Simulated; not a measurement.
# RaSi (rocksalt): from the first guess to the electronic structure, part 2 of 2

What volume does RaSi (rocksalt) take, and is it a metal or an insulator at this level? The pressure is brought towards zero step by step, and the electronic structure follows. The cell was built by placing the elements on the sites of a structure type; the runs don't test whether it is the stable form.

DFT r²SCAN, scalar-relativistic, plane waves, PAW (the target; the first runs use scalar-relativistic PBE). The steps go on from the part before.

### 9 The electronic structure

input.yaml

```yaml
crystal:
  lattice:
    - [0.0, 3.5058196161, 3.5058196161]
    - [3.5058196161, 0.0, 3.5058196161]
    - [3.5058196161, 3.5058196161, 0.0]
  atoms:
    - { symbol: Ra, position: [0.5, 0.5, 0.5] }
    - { symbol: Si, position: [0.0, 0.0, 0.0] }
basis:
  ecutwfc: 600
  ecutrho_ratio: 5
kpoints:
  mp_grid: { grid: [8, 8, 8] }
  band_path:
    path:
      - [[0.0, 0.0, 0.0], [0.5, 0.0, 0.5], [0.625, 0.25, 0.625]]
      - [[0.375, 0.375, 0.75], [0.0, 0.0, 0.0], [0.5, 0.5, 0.5], [0.5, 0.25, 0.75], [0.5, 0.0, 0.5]]
    npoints: 14
hamiltonian:
  xc: r2scan
scf:
  occupations: { method: gaussian, width: 0.05 }
  n_extra_bands: 11
output:
  forces: true
  stress: true
  eigenvalues: true
  populations: true
  dos: { projected: true, de: 0.02, nscf_kmesh: { grid: [12, 12, 12] } }
  bader: true
  write_density: true
  write_potential: true
  elf: true
  volumetric_format: npy
```

The run is started by

```bash
$ dft run input.yaml --threads 2 --pin off --max-ram 3072MiB --backend cpu --events-out ev --progress --plain --runs-dir out
```

The log of the run:

```text
Warning: RAYON_NUM_THREADS=2 ignored (pool sized by the plan → 2); use --threads N
scf.n_extra_bands = 11 over 12 filled bands (N_el = 24.0): the run solves 23 bands
Engine: dft, aarch64-unknown-linux-gnu
Pseudopotentials: kind: paw
Pseudopotential: Ra, paw, valence charge 20, recommended cutoff 540 eV (normal), Ra.paw
Pseudopotential: Si, paw, valence charge 4, recommended cutoff 500 eV (meta_gga), Si.paw
Functional definition: r2SCAN
  parameter k0 = 0.174
  parameter k1 = 0.065
  parameter a1 = 4.9479
  exchange = r2scan_x(k0 = k0, k1 = k1, a1 = a1)
  correlation = r2scan_c
Crystal: 2 atoms, lattice volume = 86.178 Å³
Basis set: ecut = 600 eV, 2891 PW (Γ), exchange–correlation on 180×180×180 points (64 copies of the dense FFT grid, shifted against one another)
Bands: 23, of which v1, the nominal top of the filled ones, is band 12 counted from 1 (11 counted from 0)
Symmetry: 48 space group operations
Space group: Fm-3m (ITA 225), of the structure as read, at distance tolerance 4.4e-5 Å
k-points: 29 of 512
Non-local potential: Ra, projectors of the file, l = 0: 3, l = 1: 3, l = 2: 3, l = 3: 3
Non-local potential: Si, projectors of the file, l = 0: 2, l = 1: 2, l = 2: 2
PAW form: soft (Blöchl's): semilocal exchange-correlation on the pseudo side does not see the compensation charge
PAW frozen core: Ra, regenerated for the run's functional (the file was generated under x = pbe(κ = 0.804, μ = 0.2195149727645171), c = pbe(β = 0.06672455060314922))
PAW frozen core: Si, regenerated for the run's functional (the file was generated under x = pbe(κ = 0.804, μ = 0.2195149727645171), c = pbe(β = 0.06672455060314922))
PAW one-centre angular grid: Ra, 590 points (default); XC on its mesh's 661 points in the sphere
PAW one-centre angular grid: Si, 302 points (default); XC on 160 Gauss nodes
Initial density: superposition of atomic densities (chi_scale 0.1, normalization cell, long waves kept (reshape's long-wave potential 0.00 eV rms))
Initial wavefunctions: pseudopotential atomic-orbital guess
Functional: x = r2scan, c = r2scan; τ floored in thin density (d = 2e-4 eV/Å³)
iter 1 solved again at ethr=4.47e-4 eV; its pass at ethr=3.10e-3 eV (dr2=1.07e-1 eV) is discarded
SCF iter   1: F=—  HF=-16005.498096 eV  |F-HF|=—  |Δ(HF+E_count)|=         —  Δρ=1.11e-2  dr2=1.07e-1  dr2_τ=2.01e-3  ethr=4.47e-4  ⟨swp⟩=3.1  Hψ=5392  notcnv=0
preconditioner: auto → none  [insulator: Δε(μ)=0.088 eV  Ē_g=13.183 eV  σ=0.050 eV  W_gap=0.59  n_scr=14 (ndim 8)  ℏωp=13.9 eV  f_vac=0.000  D(μ)=5.50/eV (n_scr^D=58)  ε∞_Penn≈2.1]
SCF iter   2: F=—  HF=-16005.634759 eV  |F-HF|=—  |Δ(HF+E_count)|=   1.37e-1  Δρ=6.13e-3  dr2=3.45e-2  dr2_τ=6.50e-4  ethr=4.47e-4  ⟨swp⟩=3.1  Hψ=1248  notcnv=0
SCF iter   3: F=—  HF=-16005.657899 eV  |F-HF|=—  |Δ(HF+E_count)|=   2.31e-2  Δρ=1.70e-3  dr2=6.89e-3  dr2_τ=7.19e-5  ethr=1.44e-4  ⟨swp⟩=3.0  Hψ=1248  notcnv=0
SCF iter   4: F=—  HF=-16005.655645 eV  |F-HF|=—  |Δ(HF+E_count)|=   2.25e-3  Δρ=3.70e-4  dr2=1.71e-4  dr2_τ=2.17e-6  ethr=2.87e-5  ⟨swp⟩=2.6  Hψ=1078  notcnv=0  defer=1
SCF iter   5: F=—  HF=-16005.655641 eV  |F-HF|=—  |Δ(HF+E_count)|=   3.84e-6  Δρ=1.06e-4  dr2=2.18e-5  dr2_τ=1.67e-7  ethr=7.13e-7  ⟨swp⟩=2.0  Hψ=751  notcnv=0  defer=1
SCF iter   6: F=—  HF=-16005.655686 eV  |F-HF|=—  |Δ(HF+E_count)|=   4.49e-5  Δρ=3.50e-5  dr2=2.77e-6  dr2_τ=1.16e-8  ethr=9.10e-8  ⟨swp⟩=1.9  Hψ=718  notcnv=0  defer=1
SCF iter   7: F=-16005.655686 eV  HF=-16005.655686 eV  |F-HF|=6.88e-10  |Δ(HF+E_count)|=   9.67e-8  Δρ=2.99e-6  dr2=9.34e-9  dr2_τ=1.85e-10  ethr=4.17e-10  ⟨swp⟩=10.8  Hψ=4904  notcnv=0
SCF 1 converged in 7 iterations: F = -16005.655686 eV  dr2 = 9.34e-9
NSCF: frozen V_eff on 86 k-points
NSCF: frozen V_eff on 72 k-points
SCF converged after 7 iterations
Free energy (F): -16005.655686 eV
Harris-Foulkes:  -16005.655686 eV  (|F-HF|=6.88e-10)
Internal energy: -16005.647387 eV  (E = F + TS)
E sigma→0 (E₀):  -16005.651536 eV
Entropy (-TS):   -0.008299 eV (-4.149 meV/atom)
Fermi energy:    6.370697 eV
--- Per-component energies (eV) ---
  E_band       = -639.369034
  E_kinetic    = 360.672733
  E_local      = -3436.464274  (includes V_loc(G=0)·N_el)
  E_nonlocal   = 507.929312
  E_hartree    = 1303.348388
  E_xc         = -635.018384
  E_vxc        = -264.721393  (∫ρ·V_xc dr)
  E_paw        = -11968.885913  (= ΣΔE_a)
  E_vpaw       = -429.030108  (= ΣTr[D̂ρ^β])
  E_aug_tail   = 0.000231  (compensation charges beyond the density's cutoff)
  E_vtau       = 15.548849  (kinetic-family band-sum trace: ∫τ·v_τ [+ j·A + Jᵃ·Aᵃ] dr)
  E_ewald      = -2137.528996
  E_core_change = 0.299517  (= ΣΔE_core)
  E_smearing   = -0.008299  (= −TS)
  E_closure    = -0.000000  (closes the sum)
  Σ components = -16005.655686   (vs F -16005.655686, Δ=0.00e0)
--- Forces (eV/Å), atoms counted from 1 ---
  atom   1  Ra     0.00000000    -0.00000000     0.00000000
  atom   2  Si    -0.00000000     0.00000000    -0.00000000
  max |Σ_I F_I| component: 2.85e-28 eV/Å
--- Stress (GPa, compression-positive) ---
       -0.007447      -0.000000      -0.000000
        0.000000      -0.007447      -0.000000
        0.000000      -0.000000      -0.007447
  P = ⅓ Tr σ = -0.0074 GPa (-0.074 kbar)
--- Band table (eV; the first three rows and the last of 29) ---
  k-point 0: bands = ["-58.3395", "-58.3395", "-58.3395", "-58.3297", "-58.3297", "-23.8196", "-5.1001", "-5.1001", "-5.1001", "-0.7301", "7.2776", "7.2776", "7.2776", "9.3236", "9.3236", "9.3236", "9.8159", "10.2307", "10.2307", "12.2785", "16.7395", "16.7395", "16.7395"]
  k-point 1: bands = ["-58.3395", "-58.3395", "-58.3395", "-58.3297", "-58.3297", "-23.8178", "-5.1840", "-5.1050", "-5.1050", "-0.5573", "6.6247", "6.9810", "6.9810", "9.3373", "9.5502", "9.5502", "10.5421", "10.7434", "10.7434", "12.8319", "16.4270", "16.4270", "16.6415"]
  k-point 2: bands = ["-58.3395", "-58.3395", "-58.3395", "-58.3297", "-58.3297", "-23.8137", "-5.3691", "-5.1167", "-5.1167", "-0.1346", "5.5933", "6.4760", "6.4760", "9.4655", "10.1532", "10.1532", "11.8958", "11.9401", "11.9401", "14.0744", "15.2672", "15.3678", "15.3678"]
  k-point 28: bands = ["-58.3395", "-58.3395", "-58.3395", "-58.3297", "-58.3297", "-23.8042", "-5.3423", "-5.3423", "-5.2821", "0.0482", "5.7279", "6.3060", "6.3060", "9.9752", "9.9752", "11.2846", "12.5169", "13.1768", "14.6053", "14.6053", "15.3020", "15.6981", "15.7299"]
--- Löwdin populations: 2 sites ---
  site symbol       q [e]
     0     Ra     18.4581
     1     Si      5.2958
  spilling = 0.010251 (of n_electrons = 24.000000)
--- Bader charges: 2 sites ---
  site symbol  charge [e]  shift [e]
     0     Ra      1.2367     0.0000
     1     Si     -1.2367     0.0000
  estimated error of the sums over rays = 2.9e-4 e
```

Wall time 23 s (2 threads of Arm Neoverse V1, shared host); peak memory 0.9 GiB.

In short: volume 43.089 Å³/atom, pressure -0.01 GPa, metallic.

From the band file, the three levels under and over the Fermi level at the path's corners (eV, zero at the Fermi level):

| point | filled | empty |
| --- | --- | --- |
| Γ | -7.10 | 0.91 0.91 0.91 |
| X | -6.62 -0.13 | 0.61 0.61 1.28 |
| U | -6.34 -0.63 -0.13 | 0.10 2.50 5.35 |
| K | -6.34 -0.63 -0.13 | 0.10 2.50 5.35 |
| L | -1.90 -0.39 -0.39 | 4.06 5.41 5.69 |
| W | -0.64 -0.07 -0.07 | 3.60 3.60 4.91 |

Where fewer filled levels are listed, no further ones lie within 9 eV under the Fermi level in the band file.

Bands that cross the Fermi level on the path (counted from 0), with the number of crossings: 10: 3, 11: 4, 12: 4.

States per cell in windows of 1 eV (zero at the Fermi level), total and by projection:

| from | to | total | Si 3p | Si 3s | Ra 7s |
| --- | --- | --- | --- | --- | --- |
| -7 | -6 | 1.77 | 0.00 | 1.48 | 0.18 |
| -6 | -5 | 0.23 | 0.00 | 0.21 | 0.01 |
| -5 | -4 | 0.00 | 0.00 | 0.00 | 0.00 |
| -4 | -3 | 0.00 | 0.00 | 0.00 | 0.00 |
| -3 | -2 | 0.00 | 0.00 | 0.00 | 0.00 |
| -2 | -1 | 0.89 | 0.64 | 0.02 | 0.18 |
| -1 | 0 | 2.79 | 2.39 | 0.03 | 0.13 |
| 0 | 1 | 2.31 | 2.05 | 0.00 | 0.01 |
| 1 | 2 | 0.13 | 0.01 | 0.00 | 0.00 |
| 2 | 3 | 0.78 | 0.04 | 0.00 | 0.00 |
| 3 | 4 | 1.44 | 0.04 | 0.02 | 0.04 |
| 4 | 5 | 2.20 | 0.07 | 0.06 | 0.26 |
| 5 | 6 | 3.21 | 0.15 | 0.05 | 0.45 |

The maps below are laid out on this run's own conventional cell (a, b, c = 7.012, 7.012, 7.012 Å).

Density in a lattice plane of the grid's cell (edges 7.01 and 7.01 Å, at 0.000 of the third edge), which holds Ra and Si.

Ten even steps from ' ' (-0.13 e/Å³) to '@' (21.28 e/Å³):
```
                    ..==++==..                  
                      ......                    
                                                
                                                
                                                
                                                
                                                
....                                          ..
++==..                                      ..==
@@++::                                      ::++
++==..                                      ..==
....                                          ..
                                                
                                                
                                                
                                                
                                                
                      ......                    
                    ..==++==..                  
                    ::++@@++::                  
```
Columns run along the first of these edges and rows up along the second, over one cell in 24 and 20 even steps from the bottom left corner. Atoms in the plane (fractional): Ra at (0.00, 0.50), Ra at (0.50, 0.00), Si at (0.00, 0.00), Si at (0.50, 0.50).

ELF in the same plane.

Values, 12 rows by 12 columns:
```
0.58 0.79 0.78 0.14 0.56 0.68 0.38 0.68 0.56 0.14 0.78 0.79
0.81 0.78 0.61 0.11 0.11 0.56 0.67 0.56 0.11 0.11 0.61 0.78
0.17 0.14 0.11 0.07 0.11 0.14 0.17 0.14 0.11 0.08 0.11 0.14
0.67 0.56 0.11 0.11 0.61 0.78 0.81 0.78 0.61 0.11 0.11 0.56
0.38 0.68 0.56 0.14 0.78 0.79 0.58 0.79 0.78 0.14 0.56 0.68
0.02 0.38 0.67 0.17 0.81 0.58 0.72 0.58 0.81 0.17 0.67 0.38
0.38 0.68 0.56 0.14 0.78 0.79 0.58 0.79 0.78 0.14 0.56 0.68
0.67 0.56 0.11 0.11 0.61 0.78 0.81 0.78 0.61 0.11 0.11 0.56
0.17 0.14 0.11 0.08 0.11 0.14 0.17 0.14 0.11 0.07 0.11 0.14
0.81 0.78 0.61 0.11 0.11 0.56 0.67 0.56 0.11 0.11 0.61 0.78
0.58 0.79 0.78 0.14 0.56 0.68 0.38 0.68 0.56 0.14 0.78 0.79
0.72 0.58 0.81 0.17 0.67 0.38 0.02 0.38 0.67 0.17 0.81 0.58
```
Columns run along the first of these edges and rows up along the second, over one cell in 12 and 12 even steps from the bottom left corner. Atoms in the plane (fractional): Ra at (0.00, 0.50), Ra at (0.50, 0.00), Si at (0.00, 0.00), Si at (0.50, 0.50).

Both are smooth fields of the valence electrons: close to the nuclei they are not physical.

Maxima of ELF outside the ion cores: 0.84 in the shell around Si, 1.0 Å from Si.

### 10 What came out

What follows sums up all 2 parts. Changes of volume or cell count from the first structure of part 1.

| quantity | value |
| --- | --- |
| space group | Fm-3m (No. 225) |
| conventional cell | a = 7.012 Å, b = 7.012 Å, c = 7.012 Å, α = 90.00°, β = 90.00°, γ = 90.00° |
| volume | 43.089 Å³/atom |
| pressure | -0.01 GPa |
| gap | none (metal) |
| states at the Fermi level | about 3.8 (mean within 0.5 eV; 6.1 at the level itself) per eV per cell |
| Bader charges | Ra +1.24; Si -1.24 e |
| highest ELF outside the cores | 0.84, about 1.0 Å from Si |

What this shows: Over the 6 runs shown the cell moved from 43.90 to 43.09 Å³/atom, a change of -1.9 %, where the pressure is zero within 0.01 GPa. r²SCAN puts the volume about 2 % above the PBE estimate, which also had a coarser mesh. There is no gap at this level of theory; the largest share of the states at the Fermi level is Si 3p (97 % of the projected weight). Ra gives up the most charge, +1.24 e by Bader's partition. Spin–orbit coupling is left out, though the cell holds Ra; in elements this heavy it can shift levels and gaps by tenths of an eV.
